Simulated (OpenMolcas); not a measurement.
# Eu³⁺ in Cs2NaYF6: CASSCF levels and susceptibility

Aim: the ligand-field states of Eu³⁺ in this surrounding, its lowest levels with spin-orbit coupling and its magnetic susceptibility.

The numbers are computed with OpenMolcas 26.06 (state-averaged CASSCF, spin-orbit coupling by RASSI with atomic mean-field integrals), except any that are marked as measured or tabulated.

### Step 1. Starting point

| Quantity | Value |
| --- | --- |
| Species | Eu³⁺ (europium, Z = 63, 60 electrons) |
| Basis | ANO-RCC-VDZP [7s6p4d2f1g], 176 functions with the ligands |
| Scalar Hamiltonian | DKH2, point nucleus |
| Inactive shells | 1s 2s 2p 3s 3p 3d 4s 4p 4d 5s 5p of the metal, and all ligand shells |
| Active space | 6 electrons in 7 orbitals (4f) |
| Some configurations of this space | 4f6 |
| Orbitals | optimised for the highest spin of each parity, averaged over all roots |

Outer shells as boxes (Hund's rule):

4f6
```
4f [↑ ][↑ ][↑ ][↑ ][↑ ][↑ ][  ]
```

Eu³⁺ is taken with its 6 nearest fluoride ions at 2.327 Å, on the cation site of Cs2NaYF6 (a = 9.075 Å). The rest of the host is ab initio model potentials to 7.6 Å, with orthogonalisation functions on the cations behind the ligands, and point charges beyond; the distance is set by hand, nothing relaxes, and no local charge compensation is placed. Ligand basis ANO-RCC-VDZP.

```xyz
15

Eu    0.0000    0.0000    0.0000
F     2.3270    0.0000    0.0000
F     0.0000    2.3270    0.0000
F    -2.3270    0.0000    0.0000
F     0.0000   -2.3270    0.0000
F     0.0000    0.0000    2.3270
F     0.0000    0.0000   -2.3270
Cs    2.2687   -2.2687   -2.2687
Cs   -2.2687    2.2687    2.2687
Cs    2.2687   -2.2687    2.2687
Cs   -2.2687    2.2687   -2.2687
Cs    2.2687    2.2687   -2.2687
Cs   -2.2687   -2.2687    2.2687
Cs    2.2687    2.2687    2.2687
Cs   -2.2687   -2.2687   -2.2687
```

Each step is its own input file, run in one work folder so that later steps find the files of earlier ones. Labels, J, g values, rates, χT and fits are worked out afterwards by a script from the matrices that RASSI stores.

### Step 2. One- and two-electron integrals

File a.inp:

```
&GATEWAY
Basis set
Eu.ANO-RCC-VDZP.
Eu1 0.0 0.0 0.0 Angstrom
End of basis
Basis set
F.ANO-RCC-VDZP.
L1 2.327000 0.000000 0.000000 Angstrom
L2 0.000000 2.327000 0.000000 Angstrom
L3 0.000000 0.000000 2.327000 Angstrom
End of basis
Basis set
Na.EMB-AIMP.Ruiperez.7s4p.1s1p.ECP.Cs2NaYF6.
PseudoCharge
* 3 symmetry-unique lattice sites within 7.6 angstrom
End of basis
Basis set
Cs.EMB-AIMP.Ruiperez.0s.0s.ECP.Cs2NaYF6.
PseudoCharge
* 16 symmetry-unique lattice sites within 7.6 angstrom
End of basis
Basis set
F.EMB-AIMP.Ruiperez.0s.0s.ECP.Cs2NaYF6.
PseudoCharge
* 27 symmetry-unique lattice sites within 7.6 angstrom
End of basis
Basis set
Y.EMB-AIMP.Ruiperez.0s.0s.ECP.Cs2NaYF6.
PseudoCharge
* 6 symmetry-unique lattice sites within 7.6 angstrom
End of basis
Symmetry
XYZ
AngMom=0.0 0.0 0.0
AMFI
RICD
XField
1537 Angstrom 0
* Evjen-weighted lattice charges
&SEWARD
```

Run with:

```
OMP_NUM_THREADS=1 MOLCAS_MEM=2457 MOLCAS_PROJECT=a pymolcas a.inp > a.log
```

What it wrote:

```text
Basis set label: EU.ANO-RCC...7S6P4D2F1G.

      Electronic valence basis set:
      ------------------
      Associated Effective Charge  63.000000 au
      Associated Actual Charge     63.000000 au
      Nuclear Model: Point charge

      Shell  nPrim  nBasis  Cartesian Spherical Contaminant
         s      25       7        X
         p      22       6        X
         d      15       4                 X
         f      11       2                 X
         g       4       1                 X
                  Relativistic Douglas-Kroll-Hess integrals:
                    - DKH order of Hamiltonian: 2
                    - DKH order of Properties : 0
                  Atomic mean-field integrals
```

### Step 3. CASSCF: septets, 7 roots

File a.inp:

```
&RASSCF
FileOrb=start.orb
Symmetry=1
Spin=7
nActEl=6 0 0
Inactive=30 27
Ras2=0 7
CIRoot=7 7 1
SDav=7
CIMx=300
Iter=150 100
PrWF=0.3
OrbListing=Nothing
MaxOrb=0
LevShft=1.0
>>> COPY $Project.JobIph JOB001
```

Run with:

```
OMP_NUM_THREADS=1 MOLCAS_MEM=2457 MOLCAS_PROJECT=a pymolcas a.inp > a.log
```

start.orb holds start orbitals that the driver prepared beforehand, or those of the step before.

What it wrote (excerpt; [...] marks lines left out):

```text
[...]
      Number of active orbitals                  7
[...]
      Spin quantum number                      3.0
[...]
      Active orbitals                            0   7
[...]
      Number of CSFs                             7
      Number of root(s) required                 7
[...]
      Convergence after 13 iterations
[...]
      Natural orbitals and occupation numbers for root  1
      sym 2:   1.000000   0.000000   1.000000   1.000000   1.000000   1.000000   1.000000
      Natural orbitals and occupation numbers for root  2
      sym 2:   1.000000   1.000000   1.000000   1.000000   1.000000   1.000000  -0.000000
      Natural orbitals and occupation numbers for root  3
      sym 2:  -0.000000   1.000000   1.000000   1.000000   1.000000   1.000000   1.000000
::    RASSCF root number  1 Total energy: -11433.51511418
::    RASSCF root number  2 Total energy: -11433.51511418
::    RASSCF root number  3 Total energy: -11433.51511418
::    RASSCF root number  4 Total energy: -11433.51270431
::    RASSCF root number  5 Total energy: -11433.51255000
::    RASSCF root number  6 Total energy: -11433.51255000
::    RASSCF root number  7 Total energy: -11433.51255000
```

### Step 4. CASSCF: quintets, 140 roots

File a.inp:

```
&RASSCF
FileOrb=start.orb
Symmetry=1
Spin=5
nActEl=6 0 0
Inactive=30 27
Ras2=0 7
CIRoot=140 140 1
SDav=140
CIMx=300
Iter=150 100
PrWF=0.3
OrbListing=Nothing
MaxOrb=0
CIOnly
LevShft=1.0
>>> COPY $Project.JobIph JOB002
```

What it wrote (excerpt; [...] marks lines left out):

```text
[...]
      Number of active orbitals                  7
[...]
      Spin quantum number                      2.0
[...]
      Active orbitals                            0   7
[...]
      Number of CSFs                           140
      Number of root(s) required               140
[...]
      Natural orbitals and occupation numbers for root  1
      sym 2:   0.758239   0.869049   0.926812   0.926805   0.908560   0.852289   0.758246
      Natural orbitals and occupation numbers for root  2
      sym 2:   0.926820   0.758235   0.758249   0.852286   0.869057   0.926804   0.908548
      Natural orbitals and occupation numbers for root  3
      sym 2:   0.908553   0.758235   0.926817   0.852287   0.869053   0.926804   0.758249
::    RASSCF root number  1 Total energy: -11433.40397913
::    RASSCF root number  2 Total energy: -11433.40397913
::    RASSCF root number  3 Total energy: -11433.40397913
[...]
::    RASSCF root number 27 Total energy: -11433.38236517
::    RASSCF root number 28 Total energy: -11433.38236517
::    RASSCF root number 29 Total energy: -11433.38099221
::    RASSCF root number 30 Total energy: -11433.38099221
```

CIOnly: the orbitals of an earlier block are kept, and only the CI is solved.

### Step 5. CASSCF: triplets, 162 roots

File a.inp:

```
&RASSCF
FileOrb=start.orb
Symmetry=1
Spin=3
nActEl=6 0 0
Inactive=30 27
Ras2=0 7
CIRoot=162 162 1
SDav=588
CIMx=300
Iter=150 100
PrWF=0.3
OrbListing=Nothing
MaxOrb=0
CIOnly
LevShft=1.0
>>> COPY $Project.JobIph JOB003
```

Run with:

```
OMP_NUM_THREADS=1 MOLCAS_MEM=2457 MOLCAS_PROJECT=a pymolcas a.inp > a.log
```

What it wrote (excerpt; [...] marks lines left out):

```text
[...]
      Number of active orbitals                  7
[...]
      Spin quantum number                      1.0
[...]
      Active orbitals                            0   7
[...]
      Number of CSFs                           588
      Number of root(s) required               162
[...]
      Natural orbitals and occupation numbers for root  1
      sym 2:   0.801513   0.771255   0.940200   0.812062   0.936494   0.939291   0.799186
      Natural orbitals and occupation numbers for root  2
      sym 2:   0.807012   0.774912   0.938855   0.799739   0.939740   0.937347   0.802395
      Natural orbitals and occupation numbers for root  3
      sym 2:   0.798695   0.808687   0.937008   0.772257   0.940324   0.938637   0.804390
::    RASSCF root number  1 Total energy: -11433.31088183
::    RASSCF root number  2 Total energy: -11433.31088183
::    RASSCF root number  3 Total energy: -11433.31088183
[...]
::    RASSCF root number 27 Total energy: -11433.30161358
::    RASSCF root number 28 Total energy: -11433.30156234
::    RASSCF root number 29 Total energy: -11433.30156234
::    RASSCF root number 30 Total energy: -11433.30156234
```

CIOnly: the orbitals of an earlier block are kept, and only the CI is solved.

### Step 6. State interaction with spin-orbit coupling

File a.inp:

```
&RASSI
NrOfJobIphs=3 7 77 3
1 2 3 4 5 6 7
1 2 3 4 5 6 7 8 9 10 11 12 13 14 15 16 17 18 19 20 21 22 23 24 25 26 27
28 29 30 31 32 33 34 35 36 37 38 39 40 41 42 43 44 45 46 47 48 49 50 51
52 53 54 55 56 57 58 59 60 61 62 63 64 65 66 67 68 69 70 71 72 73 74 75
76 77
1 2 3
IphNames
JOB001
JOB002
JOB003
EJob
SpinOrbit
DIPRint=1.0
SOCoupling=1000.0
Subsets=2
Property=9
'ANGMOM' 1 'ANGMOM' 2 'ANGMOM' 3 'MLTPL  1' 1 'MLTPL  1' 2 'MLTPL  1' 3
'AMFI' 1 'AMFI' 2 'AMFI' 3
SOProperty=3
'ANGMOM' 1 'ANGMOM' 2 'ANGMOM' 3
```

What it wrote (excerpt; [...] marks lines left out):

```text
SPIN-FREE ENERGIES:
  (Shifted by EMIN (a.u.) =     -11433.5151141782)
 SF State       Relative EMIN(au)   Rel lowest level(eV)    D:o, cm**(-1)
     1             0.0000000000        0.0000000000              0.0000
     2             0.0000000000        0.0000000000              0.0000
     3             0.0000000000        0.0000000000              0.0000
     4             0.0024098635        0.0655757264            528.9039
     5             0.0025641737        0.0697747214            562.7711
     6             0.0025641737        0.0697747214            562.7711
     7             0.0025641737        0.0697747214            562.7711
     8             0.1111350247        3.0241380830          24391.3186
     9             0.1111350247        3.0241380830          24391.3186
    10             0.1111350247        3.0241380830          24391.3186
[...]
Eigenvalues of complex Hamiltonian:
   -----------------------------------
  (Shifted by EMIN (a.u.) =     -11433.5151141782)
 SO State       Relative EMIN(au)   Rel lowest level(eV)    D:o, cm**(-1)
     1            -0.0164762101        0.0000000000              0.0000
     2            -0.0148177340        0.0451294341            363.9934
     3            -0.0148177340        0.0451294338            363.9934
     4            -0.0148177340        0.0451294335            363.9934
     5            -0.0122884403        0.1139550228            919.1092
     6            -0.0122884402        0.1139550232            919.1092
     7            -0.0114963642        0.1355085100           1092.9498
     8            -0.0114963642        0.1355085102           1092.9498
     9            -0.0114963642        0.1355085099           1092.9498
    10            -0.0079277565        0.2326152731           1876.1687
    11            -0.0078078643        0.2358777061           1902.4820
[...]
```

These steps took 1.8 min in all on 1 thread of Arm Neoverse V1, shared host.

States without spin-orbit coupling:

| state | degeneracy | E (cm-1) | free-ion L (%) |
| --- | --- | --- | --- |
| 7T1 | 3 | 0 | F (100) |
| 7A2 | 1 | 529 | F (100) |
| 7T2 | 3 | 563 | F (100) |
| 5T2 | 3 | 24391 | D (100) |
| 5E | 2 | 24531 | D (100) |
| 5T2 | 3 | 27612 | L (100) |
| 5E | 2 | 27641 | L (99) |
| 5T1 | 3 | 27717 | L (99) |
| 5T2 | 3 | 27971 | L (97) |
| 5E | 2 | 28230 | L (100) |
| 5T1 | 3 | 28260 | L (100) |
| 5A1 | 1 | 28302 | L (100) |
| 5A1 | 1 | 29104 | G (100) |
| 5T1 | 3 | 29115 | G (99) |
| 5E | 2 | 29135 | G (99) |
| 5T2 | 3 | 29436 | G (96) |
| 5T1 | 3 | 33397 | H (100) |
| 5T2 | 3 | 33658 | H (100) |
| 5E | 2 | 33871 | H (100) |
| 5T1 | 3 | 33956 | H (100) |

With spin-orbit coupling:

```csv
E (cm-1),Degeneracy,Label,2S+1,J,abs mJ (%)
0.0,1,A1,7,0.15,0 (100)
364.0,3,T1,7,1.07,1 (66)
919.1,2,E,7,2.04,2 (50)
1093,3,T2,7,2.07,1 (65)
1876,1,A2,7,3.03,2 (100)
1902,3,T2,7,3.00,1 (42)
1975,3,T1,7,3.02,3 (42)
2786,3,T2,7,3.99,3 (57)
2967,1,A1,7,4.00,0 (59)
3021,3,T1,7,4.03,1 (57)
3078,2,E,7,4.03,2 (50)
3994,3,T2,7,5.03,2 (33)
4012,3,T1,7,4.97,3 (59)
4057,2,E,7,5.00,2 (50)
4264,3,T1,7,5.00,1 (33)
5213,2,E,7,5.97,0 (43)
5234,3,T2,7,5.97,1 (54)
5303,1,A2,7,5.99,2 (69)
5402,3,T2,7,5.99,5 (38)
5433,3,T1,7,6.00,4 (33)
5458,1,A1,7,6.00,4 (87)
20671,1,A1,5,0.05,0 (100)
22198,3,T1,5,1.02,1 (67)
24787,3,T2,5,2.01,1 (67)
```

The table of states holds 20 of 36 computed; the rest, higher up, is left out.

Powder χT (cm³ K/mol): 0.01 at 2 K, 0.03 at 5 K, 0.06 at 10 K, 0.11 at 20 K, 0.29 at 50 K, 0.57 at 100 K, 0.84 at 150 K, 1.05 at 200 K, 1.21 at 250 K, 1.34 at 300 K.

The orbitals of the open shell are 100 to 100 % metal; the Mulliken charge of the metal is +2.64 e.

### Step 7. Outcome

| quantity | value |
| --- | --- |
| method | CASSCF |
| spin-free ground state | 7T1, 3-fold in its orbital part |
| first state of the same spin within the active space | 7A2 at 529 cm⁻¹ |
| lowest level | 1-fold A1 |
| next level | 364.0 cm⁻¹ |
| χT at 300 K | 1.34 cm³ K/mol |
| effective moment at 300 K | 3.28 μB |

What this shows: The spin-free ground state (7T1) comes to 100 % from free-ion F terms and keeps the highest spin of the shell. The quintets, triplets rest on orbitals optimised for another spin in at least one step, which raises them against the optimised states. Not all states of the active space went into the spin-orbit step. High states of lower spin are left out of the spin-orbit mixing, and CASSCF puts spin-flip levels too high. 
